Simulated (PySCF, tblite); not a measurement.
# C₄H₁₃GeNSi: geometry, infrared bands and NMR shifts

Aim: predict the infrared bands and NMR shifts of C₄H₁₃GeNSi (`[GeH3][N]1CCC[SiH2]C1`).

Programs: tblite 0.8.0 and PySCF 2.14.0, with density-fitted response routines of our own. Each step states its level of theory. These are calculated values for one molecule in the gas phase, unless marked as measured. Atoms are numbered from 0 throughout.

### 1 Starting geometry

20 atoms, charge 0, multiplicity 1; geometry from: force field or distance geometry start.

Bonds of the start (Å): Ge0–N1 1.86, N1–C2 1.41, C2–C3 1.51, C3–C4 1.51, C4–Si5 1.88, Si5–C6 1.88, C6–N1 1.42, Ge0–H7 1.56, Ge0–H8 1.55, Ge0–H9 1.56, C2–H10 1.11, C2–H11 1.12, C3–H12 1.13, C3–H13 1.11, C4–H14 1.10, C4–H15 1.12, Si5–H16 1.48, Si5–H17 1.45, C6–H18 1.11, C6–H19 1.12.

### 2 Optimising the geometry with GFN2-xTB

Job settings and geometry (Å):

```
{"job": {"kind": "relax", "xc": "GFN2-xTB", "basis": "xTB"}, "charge": 0, "multiplicity": 1}
Ge     2.120900    -1.077800    -0.129500
N      0.850500    -0.129200     0.834400
C     -0.356200    -0.816300     1.086400
C     -1.358700    -0.826400    -0.040500
C     -1.892500     0.545800    -0.390200
Si    -0.341100     1.452400    -0.940600
C      0.785800     1.264000     0.556100
H      1.736200    -1.082200    -1.636400
H      3.503100    -0.382400     0.021800
H      2.214100    -2.546500     0.378300
H     -0.146200    -1.882300     1.334400
H     -0.889300    -0.393100     1.977500
H     -2.245200    -1.472600     0.234600
H     -0.961600    -1.256300    -0.986000
H     -2.648500     0.498000    -1.192000
H     -2.250300     1.100800     0.519100
H      0.316800     0.710400    -2.036600
H     -0.584800     2.836800    -1.287600
H      1.806000     1.613100     0.305300
H      0.335700     1.854400     1.388400
```

Started as:

```bash
$ OMP_NUM_THREADS=1 python probes_run.py task.json out
```

One launch serves the whole session: the jobs run in the order shown.

Standard output:

```text
step      E/eV     max force
  0    -591.75400    2.249
  1    -591.95589    0.674
  2    -592.03331    0.527
  3    -592.09245    0.531
  4    -592.12281    0.403
  5    -592.14341    0.288
  6    -592.15748    0.284
  7    -592.16970    0.309
  8    -592.18261    0.365
  9    -592.19666    0.426
 10    -592.20960    0.300
 11    -592.21918    0.267
 12    -592.22636    0.195
 13    -592.23211    0.157
 14    -592.23633    0.166
 15    -592.23942    0.164
 16    -592.24250    0.165
 17    -592.24640    0.168
 18    -592.25062    0.156
 19    -592.25397    0.131
 20    -592.25648    0.146
 21    -592.25915    0.160
 22    -592.26256    0.141
 23    -592.26590    0.115
 24    -592.26816    0.113
 25    -592.26976    0.119
 26    -592.27153    0.110
 27    -592.27360    0.113
 28    -592.27540    0.086
 29    -592.27661    0.072
 30    -592.27761    0.069
 31    -592.27888    0.095
 32    -592.28052    0.123
 33    -592.28218    0.109
 34    -592.28352    0.101
 35    -592.28464    0.098
 36    -592.28569    0.074
 37    -592.28661    0.071
 38    -592.28732    0.063
 39    -592.28785    0.058
 40    -592.28829    0.055
 41    -592.28869    0.047
 42    -592.28903    0.044
 43    -592.28935    0.044
 44    -592.28970    0.046
 45    -592.29013    0.049
 46    -592.29061    0.061
 47    -592.29105    0.052
 48    -592.29141    0.040
 49    -592.29172    0.036
 50    -592.29200    0.040
 51    -592.29225    0.045
 52    -592.29246    0.029
 53    -592.29264    0.029
 54    -592.29281    0.028
 55    -592.29299    0.041
 56    -592.29315    0.036
 57    -592.29330    0.031
 58    -592.29344    0.028
 59    -592.29361    0.039
 60    -592.29380    0.048
 61    -592.29395    0.036
 62    -592.29402    0.014
 63    -592.29404    0.011
 64    -592.29407    0.013
 65    -592.29409    0.018
 66    -592.29412    0.018
 67    -592.29414    0.011
 68    -592.29416    0.008
```

The steps of the relaxation: (not every step is listed)

| step | energy from step 0 (eV) | largest force (eV/Å) |
| --- | --- | --- |
| 0 | 0.0000 | 2.2486 |
| 1 | -0.2019 | 0.6741 |
| 2 | -0.2793 | 0.5271 |
| 3 | -0.3384 | 0.5306 |
| 4 | -0.3688 | 0.4030 |
| 5 | -0.3894 | 0.2876 |
| 6 | -0.4035 | 0.2841 |
| 7 | -0.4157 | 0.3088 |
| 8 | -0.4286 | 0.3646 |
| 13 | -0.4781 | 0.1568 |
| 18 | -0.4966 | 0.1559 |
| 23 | -0.5119 | 0.1145 |
| 28 | -0.5214 | 0.0864 |
| 33 | -0.5282 | 0.1095 |
| 38 | -0.5333 | 0.0629 |
| 43 | -0.5353 | 0.0438 |
| 48 | -0.5374 | 0.0395 |
| 53 | -0.5386 | 0.0290 |
| 58 | -0.5394 | 0.0284 |
| 63 | -0.5400 | 0.0112 |
| 64 | -0.5401 | 0.0134 |
| 65 | -0.5401 | 0.0185 |
| 66 | -0.5401 | 0.0178 |
| 67 | -0.5401 | 0.0110 |
| 68 | -0.5402 | 0.0076 |

Distances of close pairs at the start and the end, largest changes first:

```csv
bond,before (Å),after (Å),change (Å)
Ge0–H9,1.557,1.496,-0.061
Ge0–H8,1.555,1.496,-0.059
Ge0–N1,1.855,1.813,-0.043
Ge0–H7,1.555,1.514,-0.041
C3–H12,1.131,1.094,-0.037
N1–C6,1.422,1.457,+0.035
N1–C2,1.411,1.444,+0.033
C4–H15,1.124,1.093,-0.031
```

The final coordinates are the input of the step that follows.

### 3 Infrared spectrum with GFN2-xTB

Job settings and geometry (Å):

```
{"job": {"kind": "ir", "xc": "GFN2-xTB", "basis": "xTB"}, "charge": 0, "multiplicity": 1}
Ge     2.129872    -1.196814    -0.139037
N      0.907924    -0.193481     0.747624
C     -0.365756    -0.770774     1.107437
C     -1.374801    -0.873215    -0.040476
C     -1.878774     0.497266    -0.485489
Si    -0.410552     1.625475    -0.920436
C      0.836463     1.234752     0.467588
H      1.912102    -1.418833    -1.621135
H      3.429399    -0.475190     0.026210
H      2.132185    -2.528023     0.543370
H     -0.168287    -1.775810     1.495869
H     -0.802650    -0.172658     1.917656
H     -2.212890    -1.495901     0.285328
H     -0.888359    -1.380745    -0.880377
H     -2.560566     0.381227    -1.329354
H     -2.461181     0.937656     0.327216
H      0.156855     1.247864    -2.222318
H     -0.778893     3.042901    -0.894092
H      1.843291     1.577237     0.216489
H      0.549469     1.747743     1.394890
```

Standard output:

```text
mode    cm-1     km/mol
  1      72.1      0.42
  2     104.9      0.05
  3     143.8      0.12
  4     202.8      0.83
  5     263.6      0.15
  6     287.1      3.40
  7     319.5      8.40
  8     383.1      2.23
  9     450.8     46.47
 10     482.7      8.31
 11     523.5     96.59
 12     548.3     43.46
 13     579.8     85.10
 14     596.0    116.05
 15     642.9    114.24
 16     689.9     11.86
 17     733.6      1.80
 18     758.9    298.19
 19     770.4    196.79
 20     796.8     37.07
 21     809.9     98.29
 22     818.4    325.15
 23     857.1    154.11
 24     892.7      3.62
 25     934.9     19.04
 26     992.7     18.89
 27    1015.8     13.69
 28    1098.5      5.86
 29    1124.6      5.47
 30    1157.2     26.68
 31    1200.7      7.36
 32    1226.7     37.01
 33    1266.7      3.77
 34    1291.4      6.09
 35    1301.9     10.96
 36    1340.0      7.40
 37    1345.0     15.72
 38    1463.1      1.60
 39    1472.3      1.55
 40    1479.0      1.08
 41    1490.2      1.11
 42    1868.3    296.13
 43    2000.7    344.95
 44    2065.9    433.70
 45    2211.0    306.99
 46    2251.9    381.47
 47    2876.4     55.20
 48    2897.5     59.37
 49    2925.3     45.19
 50    2931.9     66.62
 51    2941.8     46.08
 52    2951.9     65.25
 53    2960.7     76.23
 54    2979.2     42.73
```

The strongest bands and the atoms that carry them (share of the mass-weighted mode):

```
cm⁻¹  km/mol                                 atoms
 759   298.2  H16 33 %, H17 26 %, H8 15 %, H9 14 %
 770   196.8  H9 29 %, H8 27 %, H16 17 %, H17 11 %
 818   325.1             H9 36 %, H7 22 %, H8 20 %
1868   296.1                               H7 94 %
2001   344.9                      H9 49 %, H8 46 %
2066   433.7                      H8 51 %, H9 47 %
2211   307.0                              H16 97 %
2252   381.5                              H17 97 %
```

### 4 Shielding tensors: PBE0/pcSseg-1

The job, as its differences from that of step 3:

```diff
@@ -1,2 +1,2 @@
-{"job": {"kind": "ir", "xc": "GFN2-xTB", "basis": "xTB"}, "charge": 0, "multiplicity": 1}
+{"job": {"kind": "nmr", "xc": "PBE0", "basis": "pcSseg-1"}, "charge": 0, "multiplicity": 1}
 Ge     2.129872    -1.196814    -0.139037
```

Level: GIAO PBE0/pcSseg-1 NMR shielding, non-relativistic, gas phase.

Standard output:

```text
coarse grid: 71808 points
cycle   1  E = -2580.5004621814  dE = -1.040e-02  |g| = 9.244e-01  |ddm| = 4.050e+00
cycle   2  E = -2580.4442216147  dE =  5.624e-02  |g| = 1.010e+00  |ddm| = 1.210e+00
cycle   3  E = -2580.5741505401  dE = -1.299e-01  |g| = 1.798e-01  |ddm| = 8.814e-01
cycle   4  E = -2580.5805570337  dE = -6.406e-03  |g| = 6.665e-02  |ddm| = 2.186e-01
cycle   5  E = -2580.5813437814  dE = -7.867e-04  |g| = 1.080e-02  |ddm| = 6.890e-02
cycle   6  E = -2580.5813689099  dE = -2.513e-05  |g| = 3.055e-03  |ddm| = 1.317e-02
cycle   7  E = -2580.5813708161  dE = -1.906e-06  |g| = 7.101e-04  |ddm| = 3.054e-03
final grid: 150624 points
cycle   8  E = -2580.5814148831  dE = -8.797e-08  |g| = 7.890e-04  |ddm| = 2.963e-03
cycle   9  E = -2580.5814148086  dE =  7.453e-08  |g| = 1.019e-03  |ddm| = 1.412e-03
cycle  10  E = -2580.5814150124  dE = -2.039e-07  |g| = 7.724e-05  |ddm| = 7.782e-04
cycle  11  E = -2580.5814150138  dE = -1.350e-09  |g| = 2.566e-05  |ddm| = 1.145e-04
cycle  12  E = -2580.5814150139  dE = -1.110e-10  |g| = 4.282e-06  |ddm| = 2.571e-05
converged SCF energy = -2580.5814150139

GIAO shielding tensors (ppm)
atom      isotropic    diamagn.    paramagn.     s11        s22        s33       span
  0 Ge    1461.014    2757.040   -1296.026   1332.825   1366.283   1683.934    351.109
  1 N      241.571     329.439     -87.868    205.805    236.377    282.530     76.725
  2 C      129.301     244.991    -115.690    113.199    122.768    151.936     38.737
  3 C      157.641     249.742     -92.102    143.055    162.556    167.311     24.256
  4 C      176.590     251.170     -74.580    159.552    182.464    187.755     28.203
  5 Si     416.991     879.953    -462.962    391.038    419.832    440.102     49.064
  6 C      146.977     248.245    -101.268    123.475    129.396    188.062     64.587
  7 H       26.642      29.583      -2.941     19.364     23.059     37.504     18.140
  8 H       27.515      29.692      -2.177     20.758     22.958     38.830     18.071
  9 H       27.542      29.818      -2.276     20.819     22.964     38.841     18.022
 10 H       28.474      31.566      -3.092     22.968     28.497     33.956     10.988
 11 H       28.991      31.554      -2.563     24.326     28.256     34.391     10.065
 12 H       29.927      30.903      -0.976     24.485     28.270     37.027     12.542
 13 H       30.185      32.477      -2.293     26.557     29.951     34.046      7.488
 14 H       30.569      29.550       1.019     25.779     27.500     38.429     12.650
 15 H       30.801      30.699       0.102     26.918     28.331     37.153     10.235
 16 H       27.526      29.585      -2.059     24.122     26.259     32.198      8.076
 17 H       27.955      28.993      -1.038     24.632     25.110     34.123      9.491
 18 H       28.771      31.042      -2.271     23.560     28.390     34.362     10.801
 19 H       28.783      30.387      -1.604     23.463     27.324     35.563     12.100
```

It took 1.7 min on 1 thread of Arm Neoverse N1, shared host; peak memory 0.94 GiB.

Shifts follow as δ = σ(reference) − σ, with reference shieldings (ppm) from runs at the same level and on the same kind of geometry: 1H TMS 31.72, 13C TMS 186.9, 29Si TMS 349.2, 15N NH3 267.7, 73Ge GeMe4 1331. The references are single molecules in the gas phase, so shifts against H2O, NH3, PH3, H3PO4 or CFCl3 are not on the usual liquid scales and can be off by tens of ppm. Atoms listed in one row are averaged.

```
     atoms                                                environment  σ (ppm)  δ (ppm)
        C2                                        sp3 CH2 bonded to N    129.3     57.6
        C6                                 sp3 CH2 bonded to N and Si    147.0     39.9
        C3                                          sp3 CH2 in a ring    157.6     29.3
        C4                                       sp3 CH2 bonded to Si    176.6     10.3
H7, H8, H9                        hydrogen on a germanium bonded to N    27.23     4.48
  H16, H17  hydrogen on a silicon bonded to 2 C, in a 6-membered ring    27.74     3.98
  H10, H11                         hydrogen on an sp3 CH2 bonded to N    28.73     2.98
  H18, H19                  hydrogen on an sp3 CH2 bonded to N and Si    28.78     2.94
  H12, H13                           hydrogen on an sp3 CH2 in a ring    30.06     1.66
  H14, H15                        hydrogen on an sp3 CH2 bonded to Si    30.68     1.03
       Ge0                                 germanium bonded to N, 3 H     1461     -130
        N1           nitrogen bonded to 2 C, Ge, in a 6-membered ring    241.6     26.2
       Si5           silicon bonded to 2 C, 2 H, in a 6-membered ring    417.0    -67.8
```

Charges from the same density, by scheme (e):

```csv
atoms,Mulliken,IAO,Hirshfeld,ESP fit
Ge0,0.43,0.60,0.34,0.26
N1,-0.83,-0.47,-0.17,-0.32
C2,0.02,-0.15,-0.03,-0.22
C3,-0.24,-0.26,-0.08,0.16
C4,-0.52,-0.54,-0.16,-0.34
Si5,0.63,0.72,0.33,0.50
C6,-0.26,-0.42,-0.12,-0.31
```

Mayer bond orders: Ge0–N1 0.86, N1–C2 0.96, C2–C3 1.02, C3–C4 1.03, C4–Si5 0.91, Si5–C6 0.91, C6–N1 0.92.

Ring of atoms N1, C2, C3, C4, Si5, C6: NICS(0) -0.2, NICS(1) -1.2, NICS(1)zz 4.3 ppm (means of both faces).

Orbitals, density, ELF and potential are computed afterwards from the orbital file.

Frontier orbitals at PBE0/pcSseg-1, with the share of their density that lies nearest to each atom:

```csv
orbital,energy (eV),lies on
HOMO,-5.81,N1 53 %; C6 8 %; Si5 6 %
LUMO,0.72,"H7, H8, H9 about 12 % each; Ge0 10 %; H18 8 %"
```

ELF in a plane through or near 8 of the atoms.

Ten even steps from '0' (0.00) to '9' (1.00):
```
0000000000000000000000000000
0000000000000000000000000000
0000000000000000012200000000
0000000000000000279994000000
0000000000131001599999200000
0000267300363122599999300000
0004999940143461318984000000
0008999971002671751310000000
0007999832222352127510000000
0001474263476102797531000000
0000132373375102636362000000
0001699732211264795541000000
0003999993001472274210000000
0002999992010145895000000000
0000389940000028999300000000
0000002200000018999400000000
0000000000000003774000000000
0000000000000000000000000000
0000000000000000000000000000
0000000000000000000000000000
```
The map spans 11.7 Å across and 10.2 Å up, centred on the molecule. Atoms in the plane (x, y in Å): Ge0 (-2.4, 0.0), C3 (0.9, -1.4), C4 (2.0, -0.3), Si5 (1.2, 1.4), H8 (-3.3, 1.1), H9 (-3.1, -1.3), H12 (1.3, -2.3), H17 (2.1, 2.5).

On the surface of density 0.002 e/bohr³ the electrostatic potential runs from -1.03 V near N1 to 0.88 V near H18.

### 5 Results

```
                                                              quantity                                   value
                             strongest single infrared mode (GFN2-xTB)                   2066 cm⁻¹, 434 km/mol
                                          zero-point energy (GFN2-xTB)                           96.9 kcal/mol
                                13C shifts against TMS (PBE0/pcSseg-1)              57.6, 39.9, 29.3, 10.3 ppm
1H shifts against TMS (PBE0/pcSseg-1, means over atoms taken as alike)  4.48, 3.98, 2.98, 2.94, 1.66, 1.03 ppm
                             73Ge shifts against GeMe4 (PBE0/pcSseg-1)                                -130 ppm
                                15N shifts against NH3 (PBE0/pcSseg-1)                                26.2 ppm
                               29Si shifts against TMS (PBE0/pcSseg-1)                               -67.8 ppm
                                 surface potential, least and greatest                      -1.03 V and 0.88 V
```

Relaxing lowered the energy by 0.540 eV in 68 steps; the close pair that moved most is Ge0–H9, from 1.557 to 1.496 Å. All 54 modes are real, so the xTB geometry is a minimum. The strongest single mode, at 2066 cm⁻¹, moves mainly H8 and H9. Unscaled tight-binding wavenumbers are off by several per cent, some by more. Its intensities can rank the bands wrongly. At PBE0/pcSseg-1: The widest tensor belongs to Ge0: span 351 ppm, with a paramagnetic part of -1296 ppm. Spin-orbit coupling is left out, which matters for shieldings and couplings at and beside the heavy atoms.
